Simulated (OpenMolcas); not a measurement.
# Re⁴⁺ among point charges: CASSCF and CASPT2 levels and susceptibility

Aim: the splitting of the states of Re⁴⁺ in the field of 6 point charges, its lowest levels with spin-orbit coupling and its magnetic susceptibility.

The numbers are computed with OpenMolcas 26.06 (state-averaged CASSCF and CASPT2, spin-orbit coupling by RASSI with atomic mean-field integrals), except any that are marked as measured or tabulated.

## Step 1: The system

- Species: Re⁴⁺ (rhenium, Z = 75, 71 electrons)
- Basis: ANO-RCC-VDZP [7s6p4d2f1g], 68 functions
- Scalar Hamiltonian: DKH2, point nucleus
- Inactive shells: 1s 2s 2p 3s 3p 3d 4s 4p 4d 4f 5s 5p
- Active space: 3 electrons in 5 orbitals (5d)
- Some configurations of this space: 5d3
- Orbitals: optimised for each spin and parity, averaged over all roots

The outer shells:

5d3
```
5d [↑ ][↑ ][↑ ][  ][  ]
```

The ion sits among 6 point charges of -1.1 e arranged as an octahedron (Oh), 2.25 Å from the ion.

The work runs as a chain of OpenMolcas steps in one folder; each step below is one input file. Labels, J, g values, rates, χT and fits are worked out afterwards by a script from the matrices that RASSI stores. The input lists half of the charges; inversion (Group=XYZ) makes the rest.

## Step 2: One- and two-electron integrals

File a.inp:

```
&GATEWAY
Coord
1

Re 0.0 0.0 0.0
Basis=ANO-RCC-VDZP
Group=XYZ
NoMove
AngMom=0.0 0.0 0.0
AMFI
XField
3 Angstrom 0
2.250000 0.000000 0.000000 -1.100000
0.000000 2.250000 0.000000 -1.100000
0.000000 0.000000 2.250000 -1.100000
&SEWARD
```

Started as:

```bash
$ OMP_NUM_THREADS=1 MOLCAS_MEM=1689 MOLCAS_PROJECT=a pymolcas a.inp > a.log
```

Standard output:

```text
Basis set label: RE.ANO-RCC...7S6P4D2F1G.

      Electronic valence basis set:
      ------------------
      Associated Effective Charge  75.000000 au
      Associated Actual Charge     75.000000 au
      Nuclear Model: Point charge

      Shell  nPrim  nBasis  Cartesian Spherical Contaminant
         s      24       7        X
         p      21       6        X
         d      15       4                 X
         f      11       2                 X
         g       4       1                 X
                  Relativistic Douglas-Kroll-Hess integrals:
                    - DKH order of Hamiltonian: 2
                    - DKH order of Properties : 0
                  Atomic mean-field integrals
```

## Step 3: Reference wave functions, quartets of even parity, 10 roots

File a.inp:

```
&RASSCF
FileOrb=start.orb
Symmetry=1
Spin=4
nActEl=3 0 0
Inactive=15 19
Ras2=5 0
CIRoot=10 10 1
SDav=10
CIMx=300
Iter=120 100
PrWF=0.3
OrbListing=Nothing
MaxOrb=0
>>> COPY $Project.JobIph JOB001
```

start.orb holds the contracted functions of the basis, ordered by shell, or the orbitals of the step before.

Standard output:

```text
Wave function specifications:
      -----------------------------

      Number of closed shell electrons          68
      Number of electrons in active shells       3
      Max number of holes in RAS1 space          0
      Max nr of electrons in RAS3 space          0
      Number of inactive orbitals               34
      Number of active orbitals                  5
      Number of secondary orbitals              29
      Spin quantum number                      1.5
      State symmetry                             1
Orbital specifications:
      -----------------------

      Symmetry species                           1   2
                                                ag  au
      Frozen orbitals                            0   0
      Inactive orbitals                         15  19
      Active orbitals                            5   0
      RAS1 orbitals                              0   0
      RAS2 orbitals                              5   0
      RAS3 orbitals                              0   0
      Secondary orbitals                        16  13
      Deleted orbitals                           0   0
      Number of basis functions                 36  32
      Number of CSFs                            10
      Number of root(s) required                10
      Iter CI   SX   CI       RASSCF       Energy    max ROT     max BLB   max BLB  Level Ln srch  Step   QN
          iter iter root      energy       change     param      element    value   shift minimum  type update
 Nr of preliminary CI iterations:   1
      Total energies have been shifted. Add               -16000.00 au
        1   1    5    0  -679.34013286    0.00E+00   1.99E-01*  17  20 2  2.45E-01*  0.13   0.00    SX    NO
        2   1    5    0  -679.51033051   -1.70E-01*  1.92E-02   11  27 2 -1.99E-01*  0.21   0.00    SX    NO
        3   1    5    0  -679.52176076   -1.14E-02*  2.20E-02   13  29 2  1.44E-01*  0.17   0.00    SX    NO
        4   1    5    0  -679.52698605   -5.23E-03*  1.54E-02   11  27 2 -1.06E-01*  0.20   0.00    SX    NO
        5   1    5    0  -679.52989063   -2.90E-03*  6.33E-03   11  27 2  8.11E-02*  0.18   0.57    LS   YES
        6   1    4    0  -679.53368720   -3.80E-03*  3.17E-04   13  29 2  3.28E-03*  0.19   1.04    QN   YES
        7   1    4    0  -679.53369318   -5.98E-06* -3.66E-05   18  24 2  1.33E-04*  0.19   1.01    QN   YES
        8   1    3    0  -679.53369320   -1.79E-08*  6.13E-06   18  24 2  2.50E-05   0.19   1.21    QN   YES
        9   1    2    0  -679.53369320   -5.93E-10   9.67E-08   19  22 2 -4.72E-07   0.19   1.00    QN   YES
      Convergence after  9 iterations
       10   1    2    0  -679.53369320    1.82E-11   9.67E-08   19  25 2 -9.30E-08   0.19   1.00    QN   YES
      Natural orbitals and occupation numbers for root  1
      sym 1:   1.000000   1.000000  -0.000000   1.000000   0.000000
      Natural orbitals and occupation numbers for root  2
      sym 1:   0.655732   1.000000   0.344268   0.344268   0.655732
      Natural orbitals and occupation numbers for root  3
      sym 1:   1.000000   0.105169   0.894831   0.894831   0.105169
::    RASSCF root number  1 Total energy: -16679.57441089
::    RASSCF root number  2 Total energy: -16679.55465538
::    RASSCF root number  3 Total energy: -16679.55465538
::    RASSCF root number  4 Total energy: -16679.55465538
::    RASSCF root number  5 Total energy: -16679.54006949
::    RASSCF root number  6 Total energy: -16679.54006949
::    RASSCF root number  7 Total energy: -16679.54006949
::    RASSCF root number  8 Total energy: -16679.49278217
::    RASSCF root number  9 Total energy: -16679.49278217
::    RASSCF root number 10 Total energy: -16679.49278217
```

## Step 4: Reference wave functions, doublets of even parity, 40 roots

File a.inp:

```
&RASSCF
FileOrb=start.orb
Symmetry=1
Spin=2
nActEl=3 0 0
Inactive=15 19
Ras2=5 0
CIRoot=40 40 1
SDav=40
CIMx=300
Iter=120 100
PrWF=0.3
OrbListing=Nothing
MaxOrb=0
>>> COPY $Project.JobIph JOB002
```

Standard output:

```text
Wave function specifications:
      -----------------------------

      Number of closed shell electrons          68
      Number of electrons in active shells       3
      Max number of holes in RAS1 space          0
      Max nr of electrons in RAS3 space          0
      Number of inactive orbitals               34
      Number of active orbitals                  5
      Number of secondary orbitals              29
      Spin quantum number                      0.5
      State symmetry                             1
Orbital specifications:
      -----------------------

      Symmetry species                           1   2
                                                ag  au
      Frozen orbitals                            0   0
      Inactive orbitals                         15  19
      Active orbitals                            5   0
      RAS1 orbitals                              0   0
      RAS2 orbitals                              5   0
      RAS3 orbitals                              0   0
      Secondary orbitals                        16  13
      Deleted orbitals                           0   0
      Number of basis functions                 36  32
      Number of CSFs                            40
      Number of root(s) required                40
      Iter CI   SX   CI       RASSCF       Energy    max ROT     max BLB   max BLB  Level Ln srch  Step   QN
          iter iter root      energy       change     param      element    value   shift minimum  type update
 Nr of preliminary CI iterations:   1
      Total energies have been shifted. Add               -16000.00 au
        1   1    4    0  -679.44684389    0.00E+00  -7.64E-03   18  25 1 -5.89E-03*  0.18   0.00    SX    NO
        2   1    4    0  -679.44721917   -3.75E-04*  4.48E-04   17  23 2 -4.84E-03*  0.18   0.00    SX    NO
        3   1    4    0  -679.44722908   -9.91E-06*  4.79E-04   14  29 2 -3.48E-03*  0.18   0.00    SX    NO
        4   1    4    0  -679.44723214   -3.06E-06*  2.87E-04   10  27 2  2.60E-03*  0.18   0.00    SX    NO
        5   1    4    0  -679.44723382   -1.69E-06*  1.24E-04   10  27 2 -1.99E-03*  0.18   0.57    LS   YES
        6   1    3    0  -679.44723615   -2.33E-06*  8.32E-06   17  20 2  3.42E-05   0.18   1.00    QN   YES
        7   1    3    0  -679.44723615   -1.85E-09   1.95E-06   17  20 2  7.05E-06   0.18   1.25    QN   YES
      Convergence after  7 iterations
        8   1    3    0  -679.44723615   -6.55E-11   1.95E-06    7  23 2  5.93E-08   0.18   1.25    QN   YES
      Natural orbitals and occupation numbers for root  1
      sym 1:   0.979081   0.053361   0.086208   0.979050   0.902300
      Natural orbitals and occupation numbers for root  2
      sym 1:   0.927873   0.086208   0.053361   0.927904   1.004653
      Natural orbitals and occupation numbers for root  3
      sym 1:   0.973166   0.119828   0.081009   0.888857   0.937139
::    RASSCF root number  1 Total energy: -16679.50567746
::    RASSCF root number  2 Total energy: -16679.50567746
::    RASSCF root number  3 Total energy: -16679.50292556
::    RASSCF root number  4 Total energy: -16679.50292556
::    RASSCF root number  5 Total energy: -16679.50292556
::    RASSCF root number  6 Total energy: -16679.49402185
::    RASSCF root number  7 Total energy: -16679.48978189
::    RASSCF root number  8 Total energy: -16679.48978189
::    RASSCF root number  9 Total energy: -16679.48978189
::    RASSCF root number 10 Total energy: -16679.48037612
::    RASSCF root number 11 Total energy: -16679.48037612
::    RASSCF root number 12 Total energy: -16679.48037612
::    RASSCF root number 13 Total energy: -16679.47915353
::    RASSCF root number 14 Total energy: -16679.47915353
::    RASSCF root number 15 Total energy: -16679.47915353
::    RASSCF root number 16 Total energy: -16679.47171520
::    RASSCF root number 17 Total energy: -16679.47171520
::    RASSCF root number 18 Total energy: -16679.46521550
::    RASSCF root number 19 Total energy: -16679.46521550
::    RASSCF root number 20 Total energy: -16679.46521550
::    RASSCF root number 21 Total energy: -16679.45951926
::    RASSCF root number 22 Total energy: -16679.45951926
::    RASSCF root number 23 Total energy: -16679.45951926
::    RASSCF root number 24 Total energy: -16679.45473866
::    RASSCF root number 25 Total energy: -16679.45473866
::    RASSCF root number 26 Total energy: -16679.45473866
::    RASSCF root number 27 Total energy: -16679.44208833
::    RASSCF root number 28 Total energy: -16679.44208833
::    RASSCF root number 29 Total energy: -16679.41906176
::    RASSCF root number 30 Total energy: -16679.41682291
```

## Step 5: State interaction with spin-orbit coupling

File a.inp:

```
&RASSI
NrOfJobIphs=2 10 40
1 2 3 4 5 6 7 8 9 10
1 2 3 4 5 6 7 8 9 10 11 12 13 14 15 16 17 18 19 20 21 22 23 24 25 26 27
28 29 30 31 32 33 34 35 36 37 38 39 40
IphNames
JOB001
JOB002
EJob
SpinOrbit
DIPRint=1.0
SOCoupling=1000.0
Subsets=2
Property=9
'ANGMOM' 1 'ANGMOM' 2 'ANGMOM' 3 'MLTPL  1' 1 'MLTPL  1' 2 'MLTPL  1' 3
'AMFI' 1 'AMFI' 2 'AMFI' 3
SOProperty=3
'ANGMOM' 1 'ANGMOM' 2 'ANGMOM' 3
```

Standard output:

```text
SPIN-FREE ENERGIES:
  (Shifted by EMIN (a.u.) =     -16679.5744108851)

 SF State       Relative EMIN(au)   Rel lowest level(eV)    D:o, cm**(-1)      L_eff

     1             0.0000000000        0.0000000000              0.0000         3.0
     2             0.0197555061        0.5375747059           4335.8324         3.0
     3             0.0197555061        0.5375747059           4335.8324         3.0
     4             0.0197555061        0.5375747059           4335.8324         3.0
     5             0.0343413993        0.9344770811           7537.0660         3.0
     6             0.0343413993        0.9344770811           7537.0660         3.0
     7             0.0343413993        0.9344770811           7537.0660         3.0
    11             0.0687334219        1.8703316914          15085.2424         4.0
    12             0.0687334219        1.8703316914          15085.2424         4.0
    13             0.0714853252        1.9452147962          15689.2154         4.1
    14             0.0714853252        1.9452147962          15689.2154         4.1
    15             0.0714853252        1.9452147962          15689.2154         4.1
    16             0.0803890349        2.1874970784          17643.3538         4.0
     8             0.0816287161        2.2212305224          17915.4324         1.1
     9             0.0816287161        2.2212305224          17915.4324         1.1
    10             0.0816287161        2.2212305224          17915.4324         1.1
    17             0.0846289957        2.3028722900          18573.9176         3.7
    18             0.0846289957        2.3028722900          18573.9176         3.7
    19             0.0846289957        2.3028722900          18573.9176         3.7
    20             0.0940347672        2.5588163709          20638.2459         4.5
    21             0.0940347672        2.5588163709          20638.2459         4.5
    22             0.0940347672        2.5588163709          20638.2459         4.5
    23             0.0952573505        2.5920845585          20906.5719         3.9
    24             0.0952573505        2.5920845585          20906.5719         3.9
    25             0.0952573505        2.5920845585          20906.5719         3.9
    26             0.1026956849        2.7944919487          22539.0976         3.9
    27             0.1026956849        2.7944919487          22539.0976         3.9
    28             0.1091953870        2.9713578532          23965.6173         3.4
    29             0.1091953870        2.9713578532          23965.6173         3.4
    30             0.1091953870        2.9713578532          23965.6173         3.4
    31             0.1148916221        3.1263603056          25215.7964         4.8
    32             0.1148916221        3.1263603056          25215.7964         4.8
    33             0.1148916221        3.1263603056          25215.7964         4.8
    34             0.1196722261        3.2564471665          26265.0177         3.1
    35             0.1196722261        3.2564471665          26265.0177         3.1
    36             0.1196722261        3.2564471665          26265.0177         3.1
    37             0.1323225576        3.6006802236          29041.4445         3.6
    38             0.1323225576        3.6006802236          29041.4445         3.6
    39             0.1553491216        4.2272649500          34095.1912         3.0
    40             0.1575879710        4.2881871466          34586.5618         3.0
Eigenvalues of complex Hamiltonian:
   -----------------------------------
  (Shifted by EMIN (a.u.) =     -16679.5744108851)

 SO State       Relative EMIN(au)   Rel lowest level(eV)    D:o, cm**(-1)     J-value

     1            -0.0333527781        0.0000000002              0.0000         1.4
     2            -0.0333527781        0.0000000002              0.0000         1.4
     3            -0.0333527781        0.0000000000              0.0000         1.4
     4            -0.0333527781        0.0000000000              0.0000         1.4
     5            -0.0071869813        0.7120076035           5742.7286         2.0
     6            -0.0071869813        0.7120076035           5742.7286         2.0
     7            -0.0071869813        0.7120076036           5742.7286         2.1
     8            -0.0071869813        0.7120076036           5742.7286         2.1
     9            -0.0007416006        0.8873953461           7157.3262         2.0
    10            -0.0007416006        0.8873953461           7157.3262         2.0
    11             0.0146546200        1.3063478531          10536.4060         2.8
    12             0.0146546200        1.3063478529          10536.4060         2.9
    13             0.0146546200        1.3063478531          10536.4060         2.8
    14             0.0146546200        1.3063478529          10536.4060         2.9
    15             0.0147640314        1.3093250881          10560.4190         2.8
    16             0.0147640314        1.3093250881          10560.4190         2.8
    17             0.0210518957        1.4804265930          11940.4457         2.7
    18             0.0210518957        1.4804265930          11940.4457         2.7
    19             0.0279550326        1.6682705161          13455.5091         3.5
    20             0.0279550326        1.6682705162          13455.5091         2.9
    21             0.0279550326        1.6682705161          13455.5091         3.5
    22             0.0279550326        1.6682705162          13455.5091         2.9
    23             0.0318377820        1.7739255095          14307.6741         3.4
    24             0.0318377820        1.7739255095          14307.6741         3.3
    25             0.0318377820        1.7739255095          14307.6741         3.0
    26             0.0318377820        1.7739255095          14307.6741         2.9
    27             0.0385211627        1.9557895648          15774.5067         3.4
    28             0.0385211627        1.9557895648          15774.5067         3.4
    29             0.0459064835        2.1567543796          17395.3972         2.4
    30             0.0459064835        2.1567543796          17395.3972         2.4
    31             0.0459064835        2.1567543796          17395.3972         2.2
    32             0.0459064835        2.1567543796          17395.3972         2.2
    33             0.0488805148        2.2376818960          18048.1217         1.5
    34             0.0488805148        2.2376818960          18048.1217         1.5
    35             0.0636027354        2.6382939264          21279.2756         3.3
    36             0.0636027354        2.6382939262          21279.2756         3.0
    37             0.0636027354        2.6382939262          21279.2756         3.0
    38             0.0636027354        2.6382939264          21279.2756         3.3
    39             0.0678906415        2.7549737964          22220.3622         2.7
    40             0.0678906415        2.7549737964          22220.3622         2.7
    41             0.0723192643        2.8754827615          23192.3326         3.0
Weights of the five most important spin-orbit-free states for each spin-orbit state.

 SO State  Total energy (au)           Spin-free states, spin, and weights
 -------------------------------------------------------------------------------------------------------
    1        -0.033353       1 1.5  0.3799    4 1.5  0.1806    3 1.5  0.1051    2 1.5  0.0747    5 1.5  0.0498
    2        -0.033353       1 1.5  0.3799    4 1.5  0.1810    3 1.5  0.1058    2 1.5  0.0736    6 1.5  0.0485
    3        -0.033353       1 1.5  0.3799    2 1.5  0.1598    3 1.5  0.1372    4 1.5  0.0634    7 1.5  0.0516
    4        -0.033353       1 1.5  0.3799    2 1.5  0.1724    3 1.5  0.1323    4 1.5  0.0556    7 1.5  0.0511
    5        -0.007187       1 1.5  0.2113    4 1.5  0.1568    7 1.5  0.1497    2 1.5  0.1428    3 1.5  0.1007
    6        -0.007187       1 1.5  0.2113    4 1.5  0.1563    7 1.5  0.1491    2 1.5  0.1427    3 1.5  0.1013
    7        -0.007187       1 1.5  0.2113    3 1.5  0.1661    6 1.5  0.1267    5 1.5  0.1266    2 1.5  0.1241
    8        -0.007187       1 1.5  0.2113    3 1.5  0.1655    5 1.5  0.1275    6 1.5  0.1253    2 1.5  0.1242
    9        -0.000742       4 1.5  0.2052    3 1.5  0.2052    2 1.5  0.2052    7 1.5  0.1132    5 1.5  0.1132
   10        -0.000742       4 1.5  0.2052    3 1.5  0.2052    2 1.5  0.2052    7 1.5  0.1132    5 1.5  0.1132
   11         0.014655       1 1.5  0.2617    2 1.5  0.1330    4 1.5  0.1208    7 1.5  0.1169    6 1.5  0.0996
   12         0.014655       1 1.5  0.2617    3 1.5  0.1387    5 1.5  0.1181    4 1.5  0.1094    6 1.5  0.0973
```

Time for these steps: 11 s (1 thread of Arm Neoverse V1, shared host).

States without spin-orbit coupling:

```tsv
state	degeneracy	E (cm-1)	free-ion L (%)
4A2	1	0	F (100)
4T2	3	4336	F (100)
4T1	3	7537	F (97)
2E	2	15085	G (75)
2T1	3	15689	G (67)
2A1	1	17643	G (100)
4T1	3	17915	P (97)
2T2	3	18574	G (82)
2T2	3	20638	H (75)
2T1	3	20907	H (51)
2E	2	22539	H (55)
2T1	3	23966	P (51)
2T1	3	25216	H (81)
2T2	3	26265	D (68)
2E	2	29041	D (46)
2A2	1	34095	F (100)
2T2	3	34587	F (97)
2T1	3	36152	F (95)
2E	2	52310	D (99)
2T2	3	53599	D (97)
```

With spin-orbit coupling:

```csv
E (cm-1),Degeneracy,Label,2S+1,g
0.0,4,Γ8,4,
5743,4,Γ8,4,
7157,2,Γ7,4,0.60 0.60 0.60
10536,4,Γ8,4,
10560,2,Γ6,4,2.90 2.90 2.90
11940,2,Γ7,4,2.52 2.52 2.52
13456,4,Γ8,4,
14308,4,Γ8,4,
15775,2,Γ6,4,4.37 4.37 4.37
17395,4,Γ8,4,
18048,2,Γ6,4,1.86 1.86 1.86
21279,4,Γ8,2,
22220,2,Γ6,2,1.17 1.17 1.17
23192,4,Γ8,2,
24050,2,Γ7,2,2.55 2.55 2.55
24515,4,Γ8,2,
25092,2,Γ6,2,3.10 3.10 3.10
25494,2,Γ7,4,2.57 2.57 2.57
25613,4,Γ8,4,
29579,2,Γ6,2,1.50 1.50 1.50
29946,4,Γ8,2,
30283,4,Γ8,2,
30593,2,Γ7,2,3.67 3.67 3.67
32008,4,Γ8,2,
```

Principal g values are given for doublets only; a zero marks a field direction without first-order Zeeman splitting.

Powder χT (cm³ K/mol): 0.10 at 2 K, 0.10 at 5 K, 0.10 at 10 K, 0.10 at 20 K, 0.10 at 50 K, 0.11 at 100 K, 0.11 at 150 K, 0.12 at 200 K, 0.13 at 250 K, 0.13 at 300 K.

A ligand-field fit to the states below 45000 cm-1 gives 10Dq = 4497 cm-1, B = 821 cm-1 and C = 3372 cm-1 (C/B = 4.11), with a deviation of 62 cm-1.

Orbitals of the lowest block (energies include the constant potential of the surroundings):

```tsv
shell	space	energy (hartree)	mean occupation	⟨r²⟩ (bohr²)
1s	inactive	-2642.9869	2.000	0.000416
2s	inactive	-463.8941	2.000	0.00679
2p	inactive	-406.5420	6.000	0.00563
3s	inactive	-109.8049	2.000	0.0443
3p	inactive	-92.4780	6.000	0.0450
3d	inactive	-71.9733	10.000	0.0377
4s	inactive	-24.2111	2.000	0.220
4p	inactive	-18.3939	6.000	0.248
4d	inactive	-10.7847	10.000	0.290
4f	inactive	-2.3132	14.000	0.403
5s	inactive	-3.7747	2.000	1.23
5p	inactive	-2.1632	6.000	1.60
5d	RAS2		3.000	3.01
```

(Part 1 of 2 ends here.)
